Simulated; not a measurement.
# RaSe (zincblende): from the first guess to the electronic structure, part 2 of 2

Task: find the zero-pressure cell of RaSe (zincblende) and describe its electrons. This structure was made by substitution into a known type, so it needn't be the compound's stable form.

DFT PBE with spin–orbit coupling, plane waves, PAW (the target; the first runs use scalar-relativistic PBE).

## (9) The electronic structure

The input, input.yaml:

```yaml
crystal:
  lattice:
    - [0.0, 3.759406684, 3.759406684]
    - [3.759406684, 0.0, 3.759406684]
    - [3.759406684, 3.759406684, 0.0]
  atoms:
    - { symbol: Ra, position: [0.0, 0.0, 0.0] }
    - { symbol: Se, position: [0.25, 0.25, 0.25] }
basis:
  ecutwfc: 600
  ecutrho_ratio: 5
kpoints:
  mp_grid: { grid: [6, 6, 6] }
  band_path:
    path:
      - [[0.0, 0.0, 0.0], [-0.5, -0.5, 0.0], [-0.375, -0.375, 0.25]]
      - [[-0.375, 0.0, 0.375], [0.0, 0.0, 0.0], [0.0, 0.0, 0.5], [-0.5, -0.25, 0.25], [-0.5, -0.5, 0.0]]
    npoints: 10
hamiltonian:
  xc: pbe
scf:
  occupations: { method: gaussian, width: 0.05 }
  n_extra_bands: 22
output:
  forces: true
  stress: true
  eigenvalues: true
  populations: true
  dos: { projected: true, de: 0.02, nscf_kmesh: { grid: [9, 9, 9] } }
  bader: false
magnetization:
  noncollinear: true
  spin_orbit: true
checkpoint:
  read: start.run
  write: ck
  compress: false
  write_wavefunctions: false
  write_every: 100000
```

The run starts from a saved state of the same cell, the folder start.run.

Log:

```text
Warning: RAYON_NUM_THREADS=4 ignored (pool sized by the plan → 4); use --threads N
scf.n_extra_bands = 22 over 36 filled bands (N_el = 36.0): the run solves 58 bands
Engine: dft, x86_64-unknown-linux-gnu
Pseudopotentials: kind: paw_fr
Pseudopotential: Ra, paw, valence charge 20, recommended cutoff 540 eV (normal), Ra.paw
Pseudopotential: Se, paw_fr, valence charge 16, recommended cutoff 420 eV (normal), Se.paw#standard-fr
Functional definition: PBE
  parameter kappa = 0.804
  parameter beta = 0.06672455060314922
  exchange = pbe_x(kappa = kappa, mu = beta*pi^2/3)
  correlation = pbe_c(beta = beta)
non-collinear run that drives no moment, with spin-orbit: no starting moment large enough to seed its density (crystal.atoms[].spin), no starting occupations that ask for one, no magnetisation constraint and no magnetic field, so the semilocal B_xc is pinned to zero
Crystal: 2 atoms, lattice volume = 106.264 Å³
Basis set: ecut = 600 eV, 3527 PW (Γ), exchange–correlation on 96×96×96 points (8 copies of the dense FFT grid, shifted against one another)
Bands: 58, of which v1, the nominal top of the filled ones, is band 36 counted from 1 (35 counted from 0)
Symmetry: 24 space group operations + 24 with time reversal
Magnetic group: BNS 216.75 (UNI 1577), of the structure as read, at distance tolerance 4.7e-5 Å
k-points: 16 of 216 (time reversal used)
Projection manifold: j_resolved (fully-relativistic pseudo-atomic orbitals)
Non-local potential: Ra, projectors of the file, resolved by j, some branches' replaced by their own, l = 0: 3, l = 1: 6, l = 2: 6, l = 3: 6
Non-local potential: Se, projectors of the file, l = 0: 2, l = 1: 4, l = 2: 6, l = 3: 2
PAW form: soft (Blöchl's): semilocal exchange-correlation on the pseudo side does not see the compensation charge
PAW one-centre angular grid: Ra, 590 points (default); XC on 96 Gauss nodes
PAW one-centre angular grid: Se, 590 points (default); XC on 96 Gauss nodes
Initial density: read from a saved state, or passed on in memory by an earlier SCF of this step, an earlier step, the calling program or the single point that the run made first
Stability of the state it starts from, as read at its close in the noncollinear treatment: not read negative (Ritz values of 1 − χ₀K, real part plus size of imaginary part, from 0.86 to 1.0, by its mixing steps under the symmetry group of the SCF that read it)
Initial wavefunctions: pseudopotential atomic-orbital guess
Functional: x = pbe(κ = 0.804, μ = 0.2195149727645171), c = pbe(β = 0.06672455060314922)
iter 1 solved again at ethr=9.08e-8 eV; its pass at ethr=3.10e-3 eV (dr2=3.27e-5 eV) is discarded
SCF iter   1: F=—  HF=-20835.532188 eV  |F-HF|=—  |Δ(HF+E_count)|=         —  Δρ=2.03e-6  dr2=8.97e-9  dr2_m=0.00e0 (ungated)  ethr=9.08e-8  |M|=0.00e0 ∫|m|=0.00e0 μB  |m|>n=0.0e0 m-floor=0.0e0 τ_xc=0.0e0  β_m=0.30  ⟨swp⟩=9.0  Hψ=9897  notcnv=0  defer=17
eigensolver tolerance schedule: the retry pair's looser diagonalisation over-reported the residual by 3640.11 of it (diagonalisation noise at 0.12 of the residual, at the tolerance the schedule requests for it); recorded, not acted on — ethr = c·dr2/N_el stays at c = 1.0e-1
preconditioner: auto → none  [insulator: Δε(μ)=1.869 eV  Ē_g=13.225 eV  σ=0.050 eV  W_gap=1.00  n_scr=14 (ndim 8)  ℏωp=13.5 eV  f_vac=0.299  D(μ)=0.00/eV (n_scr^D=0)  ε∞_Penn≈2.0]
SCF iter   2: F=-20835.532187 eV  HF=-20835.532187 eV  |F-HF|=5.50e-9  |Δ(HF+E_count)|=   4.31e-7  Δρ=1.10e-6  dr2=1.95e-9  dr2_m=0.00e0 (ungated)  ethr=2.49e-11  |M|=0.00e0 ∫|m|=0.00e0 μB  |m|>n=0.0e0 m-floor=0.0e0 τ_xc=0.0e0  ⟨swp⟩=15.4  Hψ=5292  notcnv=0
SCF 1 converged in 2 iterations: F = -20835.532187 eV  dr2 = 1.95e-9
NSCF: frozen V_eff on 62 k-points
NSCF: frozen V_eff on 35 k-points
SCF converged after 2 iterations
Magnetization: |M| = 0.0000 μB,  M = (+0.0000, +0.0000, +0.0000) μB
Absolute magnetization: 0.0000 μB (∫|m|)
  site 0: m = (+0.0000, +0.0000, +0.0000) μB, |m| = 0.0000 μB  (R = 1.34 Å)
  site 1: m = (+0.0000, +0.0000, +0.0000) μB, |m| = 0.0000 μB  (R = 1.34 Å)
Free energy (F): -20835.532187 eV
Harris-Foulkes:  -20835.532187 eV  (|F-HF|=5.50e-9)
Internal energy: -20835.532187 eV  (E = F + TS)
E sigma→0 (E₀):  -20835.532187 eV
Fermi energy:    5.382831 eV
--- Per-component energies (eV) ---
  E_band       = -1060.323074
  E_kinetic    = 445.304215
  E_local      = -6615.476722  (includes V_loc(G=0)·N_el)
  E_nonlocal   = -106.302267
  E_hartree    = 2858.559884
  E_xc         = -704.464788
  E_vxc        = -294.850933  (∫ρ·V_xc dr)
  E_paw        = -13341.621036  (= ΣΔE_a)
  E_vpaw       = -206.116222  (= ΣTr[D̂ρ^β])
  E_aug_tail   = 0.000195  (compensation charges beyond the density's cutoff)
  E_ewald      = -3371.531668
  E_smearing   = -0.000000  (= −TS)
  E_closure    = -0.000000  (closes the sum)
  Σ components = -20835.532187   (vs F -20835.532187, Δ=0.00e0)
--- Forces (eV/Å), atoms counted from 1 ---
  atom   1  Ra     0.00000000     0.00000000    -0.00000000
  atom   2  Se    -0.00000000     0.00000000    -0.00000000
  max |Σ_I F_I| component: 1.57e-16 eV/Å
--- Stress (GPa, compression-positive) ---
       -0.003567       0.000000       0.000000
        0.000000      -0.003567       0.000000
       -0.000000       0.000000      -0.003567
  P = ⅓ Tr σ = -0.0036 GPa (-0.036 kbar)
--- Band table (eV; the first three rows and the last of 16) ---
  k-point 0: bands = ["-61.1710", "-61.1710", "-61.1710", "-61.1710", "-55.6264", "-55.6264", "-55.6264", "-55.6264", "-55.6236", "-55.6236", "-41.2826", "-41.2826", "-41.2826", "-41.2826", "-40.3898", "-40.3898", "-40.3886", "-40.3886", "-40.3886", "-40.3886", "-23.8944", "-23.8944", "-9.9329", "-9.9329", "-6.0457", "-6.0457", "-4.3919", "-4.3919", "-4.3919", "-4.3919", "3.4916", "3.4916", "3.8065", "3.8065", "3.8065", "3.8065", "6.3163", "6.3163", "9.3324", "9.3324", "9.3324", "9.3324", "10.7643", "10.7643", "10.7643", "10.7643", "10.8142", "10.8142", "12.7264", "12.7264", "13.5423", "13.5423", "13.7656", "13.7656", "13.7656", "13.7656", "14.7226", "14.7226"]
  k-point 1: bands = ["-61.1710", "-61.1710", "-61.1710", "-61.1710", "-55.6264", "-55.6264", "-55.6264", "-55.6264", "-55.6236", "-55.6236", "-41.2826", "-41.2826", "-41.2826", "-41.2826", "-40.3898", "-40.3898", "-40.3886", "-40.3886", "-40.3886", "-40.3886", "-23.8932", "-23.8932", "-9.9478", "-9.9478", "-6.1185", "-6.1185", "-4.4059", "-4.4059", "-4.3030", "-4.3030", "3.4956", "3.4956", "3.7364", "3.7364", "3.8740", "3.8838", "6.9116", "6.9116", "9.0438", "9.1064", "9.1064", "9.1718", "10.4932", "10.4932", "11.2313", "11.3471", "11.3471", "11.4186", "11.8057", "11.8057", "12.9033", "12.9033", "13.3413", "13.3719", "14.1495", "14.1495", "14.4499", "14.4499"]
  k-point 2: bands = ["-61.1710", "-61.1710", "-61.1710", "-61.1710", "-55.6264", "-55.6264", "-55.6264", "-55.6264", "-55.6236", "-55.6236", "-41.2826", "-41.2826", "-41.2826", "-41.2826", "-40.3898", "-40.3898", "-40.3886", "-40.3886", "-40.3886", "-40.3886", "-23.8906", "-23.8906", "-9.9776", "-9.9776", "-6.2425", "-6.2425", "-4.4336", "-4.4336", "-4.1533", "-4.1533", "3.5391", "3.5391", "3.7645", "3.7645", "4.0103", "4.0210", "7.9350", "7.9350", "9.0534", "9.0758", "9.0758", "9.1924", "9.7211", "9.7211", "10.9514", "10.9514", "11.1669", "11.2217", "11.2217", "11.3677", "13.2277", "13.2277", "13.3326", "13.3876", "14.3278", "14.3278", "14.5564", "14.6554"]
  k-point 15: bands = ["-61.1710", "-61.1710", "-61.1710", "-61.1710", "-55.6264", "-55.6264", "-55.6264", "-55.6264", "-55.6236", "-55.6236", "-41.2826", "-41.2826", "-41.2826", "-41.2826", "-40.3898", "-40.3898", "-40.3886", "-40.3886", "-40.3886", "-40.3886", "-23.8876", "-23.8876", "-10.0402", "-9.9802", "-6.5392", "-6.1509", "-4.5700", "-4.5502", "-4.1435", "-3.6924", "3.3188", "3.4187", "3.9916", "4.0793", "4.2212", "4.4470", "7.5491", "7.6947", "8.4650", "8.6283", "10.0698", "10.1342", "10.3731", "10.4371", "11.2539", "11.3407", "11.4049", "11.6068", "11.8185", "11.9505", "12.7377", "12.7739", "13.1455", "13.2721", "13.6511", "13.7824", "13.9282", "14.0053"]
--- Löwdin populations: 2 sites ---
  site symbol       q [e]
     0     Ra     18.3929
     1     Se     17.3523
  spilling = 0.007078 (of n_electrons = 36.000000)
```

Run time: 1.7 min. Hardware: 4 threads of an x86-64 CPU, shared host; peak memory 1.8 GiB.

Result: volume 53.132 Å³/atom, pressure 0.00 GPa, mesh gap 1.87 eV.

From the band file, the four levels under and over the Fermi level at the path's corners (eV, zero at the valence-band top):

| point | filled | empty |
| --- | --- | --- |
| Γ | -0.66 -0.66 -0.66 -0.66 | 1.85 1.85 4.86 4.86 |
| X | -0.19 -0.19 -0.11 -0.11 | 3.17 3.17 4.12 4.12 |
| U | -0.47 -0.32 -0.21 -0.21 | 3.13 3.20 4.25 4.30 |
| K | -0.47 -0.32 -0.21 -0.21 | 3.13 3.20 4.25 4.30 |
| L | -0.67 -0.67 -0.39 -0.39 | 3.97 3.97 4.35 4.35 |
| W | -0.67 -0.51 -0.27 0.00 | 3.06 3.23 3.97 4.16 |

Highest filled and lowest empty level along the path:

| distance (1/Å) | highest filled (eV) | lowest empty (eV) |
| --- | --- | --- |
| 0.00 | -0.66 | 1.85 |
| 0.17 | -0.62 | 2.16 |
| 0.33 | -0.50 | 2.93 |
| 0.50 | -0.34 | 3.30 |
| 0.67 | -0.18 | 3.16 |
| 0.84 | -0.11 | 3.17 |
| 0.89 | -0.11 | 3.15 |
| 0.95 | -0.12 | 3.13 |
| 1.01 | -0.14 | 3.12 |
| 1.07 | -0.17 | 3.12 |
| 1.13 | -0.21 | 3.13 |
| 1.22 | -0.26 | 3.22 |
| 1.40 | -0.36 | 3.58 |
| 1.57 | -0.45 | 3.38 |
| 1.75 | -0.57 | 2.55 |
| 1.93 | -0.65 | 1.94 |
| 2.09 | -0.65 | 1.91 |
| 2.23 | -0.60 | 2.34 |
| 2.38 | -0.51 | 2.98 |
| 2.52 | -0.44 | 3.54 |
| 2.67 | -0.39 | 3.89 |
| 2.80 | -0.39 | 3.93 |
| 2.92 | -0.34 | 3.74 |
| 3.04 | -0.23 | 3.45 |
| 3.15 | -0.10 | 3.21 |
| 3.27 | -0.01 | 3.08 |
| 3.37 | 0.00 | 3.06 |
| 3.46 | -0.02 | 3.08 |
| 3.54 | -0.05 | 3.10 |
| 3.62 | -0.08 | 3.13 |
| 3.71 | -0.11 | 3.15 |

The density of states, summed over windows 1 eV wide (valence-band top at zero):

| from | to | total | Se 4p | Ra 7s |
| --- | --- | --- | --- | --- |
| -7 | -6 | 0.00 | 0.00 | 0.00 |
| -6 | -5 | 0.00 | 0.00 | 0.00 |
| -5 | -4 | 0.00 | 0.00 | 0.00 |
| -4 | -3 | 0.00 | 0.00 | 0.00 |
| -3 | -2 | 0.00 | 0.00 | 0.00 |
| -2 | -1 | 0.90 | 0.73 | 0.14 |
| -1 | 0 | 5.10 | 4.58 | 0.17 |
| 0 | 1 | 0.00 | 0.00 | 0.00 |
| 1 | 2 | 0.00 | 0.00 | 0.00 |
| 2 | 3 | 0.15 | 0.01 | 0.11 |
| 3 | 4 | 1.89 | 0.11 | 0.46 |
| 4 | 5 | 2.77 | 0.07 | 0.17 |

Below -7 eV the file holds 4.0 more states, down to its end at -9 eV.

The projection uses the shells of the potentials' files: it has no valence p orbitals on Ra, nor d on Ra, so such weight is missing from the shares.

## (10) Summary of results

What follows sums up all 2 parts. Changes of volume or cell count from the first structure of part 1.

```
         quantity                                                                      value
      space group                                                            F-43m (No. 216)
conventional cell  a = 7.519 Å, b = 7.519 Å, c = 7.519 Å, α = 90.00°, β = 90.00°, γ = 90.00°
           volume                                                             53.132 Å³/atom
         pressure                                                                   0.00 GPa
              gap                                              1.85 eV on the path, indirect
```

What this shows: From the first run shown, the volume went from 58.31 to 53.13 Å³/atom (-8.9 %) in 6 runs, where the pressure is zero within 0.01 GPa. It has an indirect gap of 1.85 eV on the path (valence top at W, conduction bottom at Γ); the top 0.3 eV of the valence band is led by Se 4p (96 % of the projected weight), the lowest 1.5 eV of the conduction band by Ra 7s (76 % of the projected weight). It is the Kohn-Sham gap of a semilocal functional; such gaps usually fall short of measured ones.
